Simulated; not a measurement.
What does this script print? It uses the program's Python interface.

The script, `cl2geh2s_bend.py`:
```python
"""Bending curve of Cl2GeH2S."""

import dft as az
from ase import Atoms


def main() -> None:
    atoms = Atoms(["S", "Ge", "Cl", "Cl", "H", "H"], positions=[
        (0.1036, 1.3035, -1.191),
        (0.2256, -0.3033, 0.2738),
        (2.1462, -1.224, 0.0836),
        (-1.234, -1.7657, -0.1116),
        (-1.2537, 1.6411, -0.8056),
        (0.0543, 0.2845, 1.7045),
    ])

    # start the scan from a relaxed geometry
    first = (
        az.Crystal.molecule_from_ase(atoms).calculation()
        .basis(gaussian="def2-SVP")
        .functional("r2scan")
        .relax(force_tolerance=0.02, max_steps=80)
    )
    atoms.positions = first.run(threads=1, pin="off").report["positions_ang"]

    rows = []
    for angle in [90, 100, 110, 120, 135, 150, 165, 179]:
        bent = atoms.copy()
        bent.set_angle(1, 0, 4, angle, indices=[4])
        setup = az.Crystal.molecule_from_ase(bent).calculation()
        setup = setup.basis(gaussian="def2-SVP").functional("r2scan")
        rows.append((angle, setup.run(threads=1, pin="off").report["free_energy_ev"]))
    floor = min(e for _, e in rows)
    for angle, e in rows:
        print(f"angle Ge1-S0-H4 = {angle:3d} deg   {1000 * (e - floor):9.1f} meV")


if __name__ == "__main__":
    main()
```

Output of `python cl2geh2s_bend.py`:
```text
angle Ge1-S0-H4 =  90 deg         0.0 meV
angle Ge1-S0-H4 = 100 deg        23.5 meV
angle Ge1-S0-H4 = 110 deg       146.4 meV
angle Ge1-S0-H4 = 120 deg       356.1 meV
angle Ge1-S0-H4 = 135 deg       796.2 meV
angle Ge1-S0-H4 = 150 deg      1309.4 meV
angle Ge1-S0-H4 = 165 deg      1757.8 meV
angle Ge1-S0-H4 = 179 deg      1959.5 meV
```

The scan is rigid, and the energies are electronic, in a modest basis. The zero is the lowest point of the grid, which needn't be the minimum. Hardware and time: 27 s on 1 thread of AMD EPYC 9R45 96-Core Processor (Zen 5), on a shared host, peak memory 0.24 GiB.
